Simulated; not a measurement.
# Cr2Hg: one candidate structure

Aim: relax Cr2Hg from this start, AlB2 type (P6/mmm, No. 191), and see where it ends.

Method: DFT PBE, scalar-relativistic, plane waves, PAW.

## (1) The system as given

Symmetry: P6/mmm, No. 191, hexagonal system. Conventional cell: a = 3.651 Å, b = 3.651 Å, c = 3.942 Å, α = 90.00°, β = 90.00°, γ = 120.00°. Around Cr (site symmetry -6m2) lie 3 Cr at 2.11 Å. Hg (site symmetry 6/mmm) is surrounded by 12 Cr at 2.89 Å.

Structure file:

```cif
data_structure
_symmetry_space_group_name_H-M 'P 1'
_symmetry_Int_Tables_number 1
_cell_length_a 3.6506
_cell_length_b 3.6506
_cell_length_c 3.9417
_cell_angle_alpha 90.000
_cell_angle_beta 90.000
_cell_angle_gamma 120.000
_cell_volume 45.49
loop_
_atom_site_label
_atom_site_type_symbol
_atom_site_fract_x
_atom_site_fract_y
_atom_site_fract_z
_atom_site_occupancy
Cr1 Cr 0.33333 0.66667 0.50000 1
Cr2 Cr 0.66667 0.33333 0.50000 1
Hg1 Hg 0.00000 0.00000 0.00000 1
```

## (2) Quick check of gap, pressure and forces

input.yaml reads:

```yaml
crystal:
  lattice:
    - [3.6506250033, 0.0, 0.0]
    - [-1.8253125017, 3.1615339926, 0.0]
    - [0.0, 0.0, 3.9417047378]
  atoms:
    - { symbol: Cr, position: [0.3333333333, 0.6666666667, 0.5], spin: 3.0 }
    - { symbol: Cr, position: [0.6666666667, 0.3333333333, 0.5], spin: 3.0 }
    - { symbol: Hg, position: [0.0, 0.0, 0.0] }
basis:
  ecutwfc: 420
kpoints:
  mp_grid: { grid: [6, 6, 4] }
hamiltonian:
  xc: pbe
scf:
  occupations: { method: gaussian, width: 0.1 }
  lower_state_search: "off"
output:
  forces: true
  stress: true
  eigenvalues: true
  populations: true
magnetization:
  spin_polarized: true
```

Run with:

```sh
> dft run input.yaml --threads 1 --pin off --max-ram 2560MiB --backend cpu --events-out ev --progress --plain --runs-dir out
```

The log of the run (excerpt; [...] marks lines left out):

```text
Warning: RAYON_NUM_THREADS=1 ignored (pool sized by the plan → 1); use --threads N
[...]
Pseudopotentials: kind: paw
Pseudopotential: Cr, paw, valence charge 14, recommended cutoff 420 eV (normal), Cr.paw
Pseudopotential: Hg, paw, valence charge 20, recommended cutoff 420 eV (normal), Hg.paw
Functional definition: PBE
[...]
Crystal: 3 atoms, lattice volume = 45.493 Å³
Basis set: ecut = 420 eV, 877 PW (Γ), exchange–correlation on 50×50×54 points (8 copies of the dense FFT grid, shifted against one another)
Bands: 33, of which v1, the nominal top of the filled ones, is band 24 counted from 1 (23 counted from 0)
Symmetry: 24 space group operations
Space group: P6/mmm (ITA 191), of the structure as read, at distance tolerance 3.6e-5 Å
Magnetic group: BNS 191.233 (UNI 1463), of the structure as read, at distance tolerance 3.6e-5 Å
k-points: 21 of 144
[...]
WARN: the starting moments were not kept: the SCF closed with an absolute magnetisation of 2.7e-6 μB, where they sum to 6 μB in size (2 sites). That is at most 0.1 of that sum. Measured as dr2_m measures the in/out step, that magnetisation stands 1.6e-12 eV from none, at or under the [...]
Free energy (F): -20566.114997 eV
[...]
E sigma→0 (E₀):  -20566.111909 eV
Entropy (-TS):   -0.006176 eV (-2.059 meV/atom)
Fermi energy:    17.913379 eV
[...]
--- Forces (eV/Å), atoms counted from 1 ---
  atom   1  Cr     0.00000000     0.00000000     0.00000000
  atom   2  Cr    -0.00000000    -0.00000000    -0.00000000
  atom   3  Hg    -0.00000000    -0.00000000     0.00000000
[...]
--- Stress (GPa, compression-positive) ---
       12.120333      -0.000000       0.000000
        0.000000      12.120333      -0.000000
        0.000000      -0.000000       3.685756
  P = ⅓ Tr σ = 9.3088 GPa (93.088 kbar)
--- Band table (eV; the first three rows and the last of 42) ---
[...]
--- Löwdin populations: 3 sites ---
  site symbol       q [e]    m [muB]
     0     Cr     14.1935    -0.0000
     1     Cr     14.1935    -0.0000
     2     Hg     19.1016     0.0000
  spilling = 0.010656 (of n_electrons = 48.000000)
```

It took 6.2 s on 1 thread of Arm Neoverse V1, shared host; peak memory 0.33 GiB.

Per atom:

```
atom  Löwdin electrons
 Cr1             14.19
 Cr2             14.19
 Hg3             19.10
```

The Löwdin counts miss 0.51 of the 48 electrons, which the atomic orbitals do not span, so they are no charges.

The probe gives pressure 9.3 GPa, largest force 0.00 eV/Å, gap on this mesh none (metal). Stress or forces are large, so a loose relaxation on a coarse mesh comes first.

(Continued in part 2 of 4.)
